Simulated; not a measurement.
# Be2PtBr6: one candidate of a structure search, part 2 of 2

Where does this trial cell of Be2PtBr6 go when cell and atoms are let free?

DFT PBE, scalar-relativistic, plane waves, PAW. Earlier steps stand in the parts before.

## (5) Spin check on a coarse mesh

The input, input.yaml:

```yaml
crystal:
  lattice:
    - [0.0, 4.8061855438, 4.8061855438]
    - [4.8061855438, 0.0, 4.8061855438]
    - [4.8061855438, 4.8061855438, 0.0]
  atoms:
    - { symbol: Be, position: [0.75, 0.75, 0.75] }
    - { symbol: Be, position: [0.25, 0.25, 0.25] }
    - { symbol: Pt, position: [0.0, 0.0, 0.0], spin: 1.0 }
    - { symbol: Br, position: [0.5, 0.0, 0.0] }
    - { symbol: Br, position: [0.0, 0.5, 0.5] }
    - { symbol: Br, position: [0.0, 0.5, 0.0] }
    - { symbol: Br, position: [0.5, 0.0, 0.5] }
    - { symbol: Br, position: [0.0, 0.0, 0.5] }
    - { symbol: Br, position: [0.5, 0.5, 0.0] }
basis:
  ecutwfc: 420
kpoints:
  mp_grid: { grid: [4, 4, 4] }
hamiltonian:
  xc: pbe
scf:
  occupations: { method: gaussian, width: 0.1 }
  lower_state_search: "off"
output:
  forces: true
  stress: true
  eigenvalues: true
  populations: true
magnetization:
  spin_polarized: true
```

On the command line:

```
dft run input.yaml --threads 1 --pin off --max-ram 2048MiB --backend cpu --events-out ev --progress --plain --runs-dir out
```

Standard output (excerpt; [...] marks lines left out):

```text
[...]
SCF converged after 18 iterations
Magnetization: 1.6752 μB (32.8376 up, 31.1624 down)
Absolute magnetization: 1.7151 μB (∫|ρ↑−ρ↓|, with the PAW one-centre terms)
Spin contamination: 0.0123 ħ² per cell (⟨S²⟩ above its minimum at these occupations)
[...]
Free energy (F): -29406.738497 eV
[...]
E sigma→0 (E₀):  -29406.713195 eV
Entropy (-TS):   -0.050603 eV (-5.623 meV/atom)
Fermi energy:    4.279337 eV
[...]
--- Forces (eV/Å), atoms counted from 1 ---
  atom   1  Be     0.00000000     0.00000000     0.00000000
  atom   2  Be    -0.00000000     0.00000000    -0.00000000
  atom   3  Pt    -0.00000000     0.00000000     0.00000000
  atom   4  Br     0.00000000    -0.00000000     0.00000000
  atom   5  Br     0.00000000    -0.00000000     0.00000000
  atom   6  Br     0.00000000    -0.00000000     0.00000000
  atom   7  Br     0.00000000    -0.00000000     0.00000000
  atom   8  Br     0.00000000     0.00000000    -0.00000000
[...]
--- Stress (GPa, compression-positive) ---
        0.078427      -0.000000       0.000000
        0.000000       0.078427       0.000000
       -0.000000       0.000000       0.078427
  P = ⅓ Tr σ = 0.0784 GPa (0.784 kbar)
--- Band table (eV; the first three rows and the last of 16) ---
[...]
--- Löwdin populations: 9 sites ---
  site symbol       q [e]    m [muB]
     0     Be      0.6196    -0.0038
     1     Be      0.6196    -0.0038
     2     Pt     17.5826     0.8614
     3     Br      7.4073     0.1386
     4     Br      7.4073     0.1386
     5     Br      7.4073     0.1386
     6     Br      7.4073     0.1386
     7     Br      7.4073     0.1386
     8     Br      7.4073     0.1386
  spilling = 0.011474 (of n_electrons = 64.000000)
```

Run time: 26 s. Hardware: 1 thread of Intel Xeon Platinum 8375C at 2.90GHz (Ice Lake), shared host; peak memory 0.59 GiB.

Site by site:

```
atom  moment in the atom's sphere (μB)  Löwdin electrons
 Be1                              0.00              0.62
 Be2                              0.00              0.62
 Pt3                              0.89             17.58
 Br4                              0.09              7.41
 Br5                              0.09              7.41
 Br6                              0.09              7.41
 Br7                              0.09              7.41
 Br8                              0.09              7.41
 Br9                              0.09              7.41
```

The Löwdin counts miss 0.73 of the 64 electrons, which the atomic orbitals do not span, so they are no charges.

The same cell is solved with trial moments on Pt. The largest site moment that stays is 0.89 μB and the cell's total 1.68 μB. The workflow keeps spin only above 0.25 μB on a site, so spin is kept from here on.

## (6) Relaxation on the finer mesh

The end of the coarse run is made exact in the group found at a tolerance of 0.06 Å and reduced to its primitive cell.

input.yaml, as its differences from that of step 5:

```diff
@@ -8,3 +8,3 @@
     - { symbol: Be, position: [0.25, 0.25, 0.25] }
-    - { symbol: Pt, position: [0.0, 0.0, 0.0], spin: 1.0 }
+    - { symbol: Pt, position: [0.0, 0.0, 0.0], spin: 0.98 }
     - { symbol: Br, position: [0.5, 0.0, 0.0] }
@@ -18,3 +18,3 @@
 kpoints:
-  mp_grid: { grid: [4, 4, 4] }
+  mp_grid: { grid: [8, 8, 8] }
 hamiltonian:
@@ -23,3 +23,2 @@
   occupations: { method: gaussian, width: 0.1 }
-  lower_state_search: "off"
 output:
@@ -31 +30,6 @@
   spin_polarized: true
+relax:
+  adjacent_minimum: "off"
+  f_tol: 0.01
+  max_steps: 80
+  cell: { stress_tol: 0.05 }
```

On the command line:

```
dft run input.yaml --threads 1 --pin off --max-ram 2048MiB --backend cpu --events-out ev --progress --plain --runs-dir out
```

Standard output (excerpt; [...] marks lines left out):

```text
Warning: RAYON_NUM_THREADS=1 ignored (pool sized by the plan → 1); use --threads N
[...]
Pseudopotentials: kind: paw
Pseudopotential: Be, paw, valence charge 2, recommended cutoff 420 eV (normal), Be.paw
Pseudopotential: Pt, paw, valence charge 18, recommended cutoff 420 eV (normal), Pt.paw
Pseudopotential: Br, paw, valence charge 7, recommended cutoff 420 eV (normal), Br.paw
Functional definition: PBE
[...]
Crystal: 9 atoms, lattice volume = 222.040 Å³
Basis set: ecut = 420 eV, 4285 PW (Γ), exchange–correlation on 96×96×96 points (8 copies of the dense FFT grid, shifted against one another)
Bands: 42, of which v1, the nominal top of the filled ones, is band 32 counted from 1 (31 counted from 0)
Symmetry: 48 space group operations
Space group: Fm-3m (ITA 225), of the structure as read, at distance tolerance 6.1e-5 Å
[...]
  cell:  # Å, volume = 222.0402 Å³
    - [0.0, 4.8061855438, 4.8061855438]
    - [4.8061855438, 0.0, 4.8061855438]
    - [4.8061855438, 4.8061855438, 0.0]
  atoms:
    - { symbol: Be, position: [0.75, 0.75, 0.75] }
    - { symbol: Be, position: [0.25, 0.25, 0.25] }
    - { symbol: Pt, position: [0.0, 0.0, 0.0] }
    - { symbol: Br, position: [0.5, 0.0, 0.0] }
    - { symbol: Br, position: [0.0, 0.5, 0.5] }
    - { symbol: Br, position: [0.0, 0.5, 0.0] }
    - { symbol: Br, position: [0.5, 0.0, 0.5] }
    - { symbol: Br, position: [0.0, 0.0, 0.5] }
    - { symbol: Br, position: [0.5, 0.5, 0.0] }
--- Löwdin populations: 9 sites ---
  site symbol       q [e]    m [muB]
     0     Be      0.6214    -0.0036
     1     Be      0.6214    -0.0036
     2     Pt     17.5935     0.9088
     3     Br      7.4048     0.1554
     4     Br      7.4048     0.1554
     5     Br      7.4048     0.1554
     6     Br      7.4048     0.1554
     7     Br      7.4048     0.1554
     8     Br      7.4048     0.1554
  spilling = 0.011477 (of n_electrons = 64.000000)
```

Wall time 1.8 min (1 thread of Intel Xeon Platinum 8375C at 2.90GHz (Ice Lake), shared host); peak memory 0.83 GiB.

Relaxation path:

```
step  E - E(step 1) (eV/cell)  largest force component (eV/Å)  pressure (GPa)  volume (Å³)
   1                   0.0000                          0.0000            0.01       222.04
   2                   0.0000                          0.0000            0.01       222.04
```

Step 1 is the start. Step 2 repeats the geometry before it on a plane-wave basis chosen anew for that cell, so its energy need not be comparable with the rows above.

Lengths and angles in the start's conventional setting:

|  | before | after | change |
| --- | --- | --- | --- |
| a (Å) | 9.612 | 9.612 | 0.0 % |
| b (Å) | 9.612 | 9.612 | 0.0 % |
| c (Å) | 9.612 | 9.612 | 0.0 % |
| volume (Å³/atom) | 24.67 | 24.67 | 0.0 % |
| shortest distance (Å) | 2.403 | 2.403 | 0.0 % |
| space group (0.01 Å) | Fm-3m | Fm-3m | same |

The run keeps the 48 symmetry operations of the start, so it could not have lowered the symmetry.

Per atom:

```
atom  moment in the atom's sphere (μB)  Löwdin electrons
 Be1                              0.00              0.62
 Be2                              0.00              0.62
 Pt3                              0.93             17.59
 Br4                              0.11              7.40
 Br5                              0.11              7.40
 Br6                              0.11              7.40
 Br7                              0.11              7.40
 Br8                              0.11              7.40
 Br9                              0.11              7.40
```

The Löwdin counts miss 0.74 of the 64 electrons, which the atomic orbitals do not span, so they are no charges.

## (7) Variant: xc revpbe

input.yaml, as its differences from that of step 6:

```diff
@@ -20,3 +20,3 @@
 hamiltonian:
-  xc: pbe
+  xc: revpbe
 scf:
@@ -25,11 +25,5 @@
   forces: true
+  eigenvalues: true
   stress: true
-  eigenvalues: true
-  populations: true
 magnetization:
   spin_polarized: true
-relax:
-  adjacent_minimum: "off"
-  f_tol: 0.01
-  max_steps: 80
-  cell: { stress_tol: 0.05 }
```

On the command line:

```
dft run input.yaml --threads 1 --pin off --max-ram 2048MiB --backend cpu --events-out ev --progress --plain --runs-dir out
```

Standard output:

```text
Warning: RAYON_NUM_THREADS=1 ignored (pool sized by the plan → 1); use --threads N
Engine: dft, x86_64-unknown-linux-gnu
Pseudopotentials: kind: paw
Pseudopotential: Be, paw, valence charge 2, recommended cutoff 420 eV (normal), Be.paw
Pseudopotential: Pt, paw, valence charge 18, recommended cutoff 420 eV (normal), Pt.paw
Pseudopotential: Br, paw, valence charge 7, recommended cutoff 420 eV (normal), Br.paw
Functional definition: revPBE
  parameter kappa = 1.245
  parameter beta = 0.06672455060314922
  exchange = pbe_x(kappa = kappa, mu = beta*pi^2/3)
  correlation = pbe_c(beta = beta)
Crystal: 9 atoms, lattice volume = 222.040 Å³
Basis set: ecut = 420 eV, 4285 PW (Γ), exchange–correlation on 96×96×96 points (8 copies of the dense FFT grid, shifted against one another)
Bands: 42, of which v1, the nominal top of the filled ones, is band 32 counted from 1 (31 counted from 0)
Symmetry: 48 space group operations
Space group: Fm-3m (ITA 225), of the structure as read, at distance tolerance 6.1e-5 Å
Magnetic group: BNS 225.116 (UNI 1618), of the structure as read, at distance tolerance 6.1e-5 Å
k-points: 29 of 512
Non-local potential: Be, projectors of the file, l = 0: 2, l = 1: 2, l = 2: 1
Non-local potential: Pt, projectors of the file, l = 0: 3, l = 1: 2, l = 2: 2, l = 3: 1
Non-local potential: Br, projectors of the file, l = 0: 2, l = 1: 2, l = 2: 2
PAW form: soft (Blöchl's): semilocal exchange-correlation on the pseudo side does not see the compensation charge
PAW frozen core: Be, regenerated for the run's functional, and the local potential with it (the file was generated under x = pbe(κ = 0.804, μ = 0.2195149727645171), c = pbe(β = 0.06672455060314922))
PAW frozen core: Pt, regenerated for the run's functional, and the local potential with it (the file was generated under x = pbe(κ = 0.804, μ = 0.2195149727645171), c = pbe(β = 0.06672455060314922))
PAW frozen core: Br, regenerated for the run's functional, and the local potential with it (the file was generated under x = pbe(κ = 0.804, μ = 0.2195149727645171), c = pbe(β = 0.06672455060314922))
PAW one-centre angular grid: Be, 110 points (default); XC on 64 Gauss nodes
PAW one-centre angular grid: Pt, 590 points (default); XC on 64 Gauss nodes
PAW one-centre angular grid: Br, 110 points (default); XC on 64 Gauss nodes
Initial density: superposition of atomic densities (chi_scale 0.1, normalization cell, long waves kept (reshape's long-wave potential 0.06 eV rms))
Starting moments: Σ|m| = 0.98 μB on 1 of 9 sites
Initial wavefunctions: pseudopotential atomic-orbital guess
Functional: x = revpbe(κ = 1.245, μ = 0.2195149727645171), c = pbe(β = 0.06672455060314922)
iter 1 solved again at ethr=3.00e-3 eV; its pass at ethr=3.10e-3 eV (dr2=1.92e0 eV) is discarded
SCF iter   1: F=—  HF=-29444.873085 eV  |F-HF|=—  |Δ(HF+E_count)|=         —  Δρ=1.72e-2 (↑9.37e-3 ↓1.72e-2)  dr2=1.90e0  dr2_m=5.82e-2  M=0.858 μB ∫|m|=0.862 μB  β_m=0.30  ethr=3.00e-3  ⟨swp⟩=1.7  Hψ=15528  notcnv=0
Mixer restart at iter 1: flushing history
preconditioner: auto → Kerker (q_TF=auto, 2.217 Å⁻¹)  [metal: Δε(μ)=0.005 eV  Ē_g=9.584 eV  σ=0.100 eV  W_gap=0.03  n_scr=50 (ndim 8)  ℏωp=18.6 eV  f_vac=0.063  D(μ)=11.82/eV (n_scr^D=112)]
spin=Collinear: Kerker preconditioning applied to the charge; magnetization (m = ρ↑ − ρ↓) channel mixes plain (no charge-response kernel on spin).
SCF iter   2: F=—  HF=-29444.671954 eV  |F-HF|=—  |Δ(HF+E_count)|=   2.01e-1  Δρ=7.61e-3 (↑6.53e-3 ↓7.61e-3)  dr2=3.98e-1  dr2_m=1.30e-2  M=1.211 μB ∫|m|=1.216 μB  β_m=0.42  ethr=2.97e-3  ⟨swp⟩=2.0  Hψ=3334  notcnv=0
SCF iter   3: F=—  HF=-29444.645780 eV  |F-HF|=—  |Δ(HF+E_count)|=   2.62e-2  Δρ=4.63e-3 (↑3.67e-3 ↓4.63e-3)  dr2=8.23e-2  dr2_m=1.81e-2  M=1.588 μB ∫|m|=1.597 μB  β_m=0.71  ethr=6.22e-4  ⟨swp⟩=2.2  Hψ=4727  notcnv=0  defer=195
SCF iter   4: F=—  HF=-29444.682899 eV  |F-HF|=—  |Δ(HF+E_count)|=         —  Δρ=1.84e-3 (↑1.84e-3 ↓1.62e-3)  dr2=1.82e-2  dr2_m=2.44e-3  M=1.775 μB ∫|m|=1.805 μB  β_m=0.71  ethr=1.29e-4  ⟨swp⟩=2.5  Hψ=4557  notcnv=0  defer=216
Mixer restart at iter 4: flushing history
SCF iter   5: F=—  HF=-29444.682597 eV  |F-HF|=—  |Δ(HF+E_count)|=   3.01e-4  Δρ=1.11e-3 (↑7.68e-4 ↓1.11e-3)  dr2=4.47e-3  dr2_m=1.20e-3  M=1.833 μB ∫|m|=1.873 μB  β_m=0.69  ethr=2.84e-5  ⟨swp⟩=2.0  Hψ=4677  notcnv=0  defer=212
SCF iter   6: F=—  HF=-29444.684084 eV  |F-HF|=—  |Δ(HF+E_count)|=   1.49e-3  Δρ=5.90e-4 (↑4.66e-4 ↓5.90e-4)  dr2=1.63e-3  dr2_m=3.90e-4  M=1.847 μB ∫|m|=1.891 μB  β_m=0.85  ethr=6.99e-6  ⟨swp⟩=2.1  Hψ=3096  notcnv=0  defer=212
SCF iter   7: F=—  HF=-29444.684240 eV  |F-HF|=—  |Δ(HF+E_count)|=   1.56e-4  Δρ=2.25e-4 (↑7.80e-5 ↓2.25e-4)  dr2=2.15e-4  dr2_m=2.54e-5  M=1.857 μB ∫|m|=1.908 μB  β_m=0.91  ethr=2.55e-6  ⟨swp⟩=2.0  Hψ=3679  notcnv=0  defer=215
SCF iter   8: F=—  HF=-29444.684442 eV  |F-HF|=—  |Δ(HF+E_count)|=   2.02e-4  Δρ=1.65e-4 (↑3.66e-5 ↓1.65e-4)  dr2=1.80e-4  dr2_m=1.20e-5  M=1.854 μB ∫|m|=1.906 μB  β_m=0.96  ethr=3.37e-7  ⟨swp⟩=2.2  Hψ=3200  notcnv=0  defer=215
SCF iter   9: F=—  HF=-29444.684452 eV  |F-HF|=—  |Δ(HF+E_count)|=   9.73e-6  Δρ=1.89e-5 (↑1.54e-5 ↓1.89e-5)  dr2=1.09e-5  dr2_m=5.65e-8  M=1.855 μB ∫|m|=1.908 μB  β_m=0.98  ethr=2.82e-7  ⟨swp⟩=2.0  Hψ=3008  notcnv=0  defer=215
SCF iter  10: F=—  HF=-29444.684433 eV  |F-HF|=—  |Δ(HF+E_count)|=   1.90e-5  Δρ=2.39e-5 (↑7.39e-6 ↓2.39e-5)  dr2=4.10e-6  dr2_m=2.79e-7  M=1.856 μB ∫|m|=1.908 μB  β_m=0.99  ethr=1.70e-8  ⟨swp⟩=2.0  Hψ=3478  notcnv=0  defer=215
SCF iter  11: F=—  HF=-29444.684431 eV  |F-HF|=—  |Δ(HF+E_count)|=   1.48e-6  Δρ=8.47e-6 (↑2.36e-6 ↓8.47e-6)  dr2=4.84e-7  dr2_m=4.17e-8  M=1.856 μB ∫|m|=1.908 μB  β_m=0.99  ethr=6.41e-9  ⟨swp⟩=2.0  Hψ=3519  notcnv=0  defer=215
SCF iter  12: F=—  HF=-29444.684431 eV  |F-HF|=—  |Δ(HF+E_count)|=   3.15e-8  Δρ=2.32e-6 (↑8.08e-7 ↓2.32e-6)  dr2=6.00e-8  dr2_m=1.94e-9  M=1.856 μB ∫|m|=1.908 μB  β_m=1.00  ethr=7.56e-10  ⟨swp⟩=2.2  Hψ=3484  notcnv=0  defer=215
SCF iter  13: F=—  HF=-29444.684431 eV  |F-HF|=—  |Δ(HF+E_count)|=  8.55e-10  Δρ=2.13e-7 (↑1.73e-7 ↓2.13e-7)  dr2=8.41e-10  dr2_m=5.86e-12  M=1.856 μB ∫|m|=1.908 μB  β_m=1.00  ethr=9.38e-11  ⟨swp⟩=2.3  Hψ=3385  notcnv=0  defer=215
SCF iter  14: F=-29444.684431 eV  HF=-29444.684431 eV  |F-HF|=5.82e-11  |Δ(HF+E_count)|=  8.37e-11  Δρ=9.68e-8 (↑3.64e-8 ↓9.68e-8)  dr2=8.87e-11  dr2_m=4.47e-12  M=1.856 μB ∫|m|=1.908 μB  ethr=1.31e-12  ⟨swp⟩=8.3  Hψ=9370  notcnv=0
SCF 1 converged in 14 iterations: F = -29444.684431 eV  dr2 = 8.87e-11
SCF converged after 14 iterations
Magnetization: 1.8560 μB (32.9280 up, 31.0720 down)
Absolute magnetization: 1.9010 μB (∫|ρ↑−ρ↓|, with the PAW one-centre terms)
Spin contamination: 0.0102 ħ² per cell (⟨S²⟩ above its minimum at these occupations)
Per-site moments (μB) at R_I (Å): [(-0.004926483818178973, 0.99127576840875), (-0.0049264838181789375, 0.99127576840875), (0.9409865808387943, 1.4018756357354654), (0.10997136967646794, 0.99127576840875), (0.10997136967646795, 0.99127576840875), (0.10997136967646808, 0.99127576840875), (0.10997136967646812, 0.99127576840875), (0.1099713696764682, 0.99127576840875), (0.10997136967646799, 0.99127576840875)]
Free energy (F): -29444.684431 eV
Harris-Foulkes:  -29444.684431 eV  (|F-HF|=5.82e-11)
Internal energy: -29444.644606 eV  (E = F + TS)
E sigma→0 (E₀):  -29444.664519 eV
Entropy (-TS):   -0.039825 eV (-4.425 meV/atom)
Fermi energy:    4.355414 eV
--- Per-component energies (eV) ---
  E_band       = -489.976530
  E_kinetic    = 1470.959098
  E_local      = -4512.507231  (includes V_loc(G=0)·N_el)
  E_nonlocal   = 631.985150
  E_hartree    = 1615.401517
  E_xc         = -1881.326278
  E_vxc        = -951.705168  (∫ρ·V_xc dr)
  E_paw        = -23089.130271  (= ΣΔE_a)
  E_vpaw       = -359.511100  (= ΣTr[D̂ρ^β])
  E_aug_tail   = 0.000202  (compensation charges beyond the density's cutoff)
  E_ewald      = -3679.732058
  E_core_change = -0.294734  (= ΣΔE_core)
  E_smearing   = -0.039825  (= −TS)
  E_closure    = -0.000000  (closes the sum)
  Σ components = -29444.684431   (vs F -29444.684431, Δ=0.00e0)
--- Forces (eV/Å), atoms counted from 1 ---
  atom   1  Be    -0.00000000    -0.00000000     0.00000000
  atom   2  Be     0.00000000     0.00000000     0.00000000
  atom   3  Pt    -0.00000000     0.00000000    -0.00000000
  atom   4  Br     0.00000000    -0.00000000    -0.00000000
  atom   5  Br     0.00000000     0.00000000     0.00000000
  atom   6  Br     0.00000000    -0.00000000     0.00000000
  atom   7  Br     0.00000000    -0.00000000     0.00000000
  atom   8  Br     0.00000000    -0.00000000     0.00000000
  atom   9  Br     0.00000000    -0.00000000     0.00000000
  max |Σ_I F_I| component: 7.23e-19 eV/Å
--- Stress (GPa, compression-positive) ---
        1.459737       0.000000       0.000000
       -0.000000       1.459737       0.000000
        0.000000      -0.000000       1.459737
  P = ⅓ Tr σ = 1.4597 GPa (14.597 kbar)
--- Band table (eV; the first three rows and the last of 58) ---
  k-point 0 ↑: bands = ["-92.4423", "-46.8144", "-46.8144", "-46.8144", "-10.9829", "-9.9478", "-9.9478", "-9.9478", "-9.3997", "-9.3997", "-2.6754", "-0.5737", "-0.5737", "-0.5737", "0.6936", "0.6936", "0.6936", "2.9623", "2.9623", "2.9623", "3.0203", "3.0203", "3.0203", "3.0828", "3.0828", "3.2000", "3.2000", "3.4869", "3.4869", "3.4869", "3.8325", "4.3232", "4.3232", "4.3232", "5.7453", "8.3960", "8.3960", "8.3960", "10.2680", "11.9109", "11.9109", "11.9109"]
  k-point 1 ↑: bands = ["-92.4423", "-46.8144", "-46.8144", "-46.8144", "-10.9500", "-9.9961", "-9.9297", "-9.9297", "-9.4240", "-9.4240", "-2.5775", "-0.6509", "-0.4722", "-0.4722", "0.6813", "0.7469", "0.7469", "2.6544", "2.6544", "2.9664", "2.9840", "2.9840", "3.0572", "3.0585", "3.0585", "3.1476", "3.3010", "3.3010", "3.4890", "3.4890", "4.0814", "4.2582", "4.2582", "4.2676", "6.0126", "8.3289", "8.7026", "8.7026", "10.4180", "11.8411", "12.0407", "12.0407"]
  k-point 2 ↑: bands = ["-92.4423", "-46.8144", "-46.8144", "-46.8144", "-10.8541", "-10.1284", "-9.8772", "-9.8772", "-9.4913", "-9.4913", "-2.3060", "-0.8553", "-0.1778", "-0.1778", "0.6645", "0.8973", "0.8973", "2.2253", "2.2253", "2.4924", "2.5669", "2.5669", "3.0091", "3.0091", "3.0433", "3.1624", "3.3270", "3.3270", "3.6313", "3.6313", "4.1178", "4.1791", "4.1791", "4.6153", "6.5476", "8.1299", "9.4658", "9.4658", "10.7764", "11.0639", "12.1423", "12.1423"]
  k-point 28 ↓: bands = ["-91.9798", "-46.2359", "-46.2359", "-46.2359", "-10.2451", "-10.2451", "-9.8579", "-9.8513", "-9.4245", "-9.4245", "-0.8803", "-0.8803", "-0.0179", "0.0932", "0.4417", "1.2475", "1.5530", "1.5530", "2.1485", "2.1932", "2.3092", "2.3092", "2.3341", "3.1624", "3.2213", "3.2213", "3.2973", "3.8286", "3.9434", "4.0977", "4.0977", "4.4254", "4.5582", "6.3528", "8.7416", "8.7416", "9.2030", "9.5782", "10.6169", "10.6169", "11.5202", "12.5893"]
```

Wall time 61 s (1 thread of Intel Xeon Platinum 8375C at 2.90GHz (Ice Lake), shared host); peak memory 0.81 GiB.

```
    run     ending   energy change  pressure (GPa)  gap (eV)  abs. moment (μB)  force (eV/Å)  cycles     time
 step 6  converged               -             0.0      0.00              1.86          0.00       -  1.8 min
variant  converged  not comparable             1.5      0.00              1.90          0.00      14     61 s
```

After a change of functional the difference of the totals has no physical meaning; the pressure goes from 0.0 to 1.5 GPa. At this fixed cell a higher pressure means that this functional prefers a larger volume than the reference.

## (8) What came out

This closing draws on all 2 parts. Changes of volume or cell count from the first structure of part 1.

```
                              quantity                                                                      value
symmetry at the end (tolerance 0.05 Å)                                                space group Fm-3m (No. 225)
                     conventional cell  a = 9.612 Å, b = 9.612 Å, c = 9.612 Å, α = 90.00°, β = 90.00°, γ = 90.00°
                                volume                                                              24.67 Å³/atom
              energy over the elements                                                              +0.10 eV/atom
                       gap on the mesh                                                               none (metal)
                          total moment                                                               1.82 μB/cell
```

The space group Fm-3m (No. 225) is kept, and the volume per atom grows by 14.7 % from the first guess. The formation energy is positive, so the separate elements lie lower. No finished test with a distortion of lower symmetry is shown, so the end may be a saddle point. The runs treat Pt without spin-orbit coupling. Other magnetic orders were not searched.
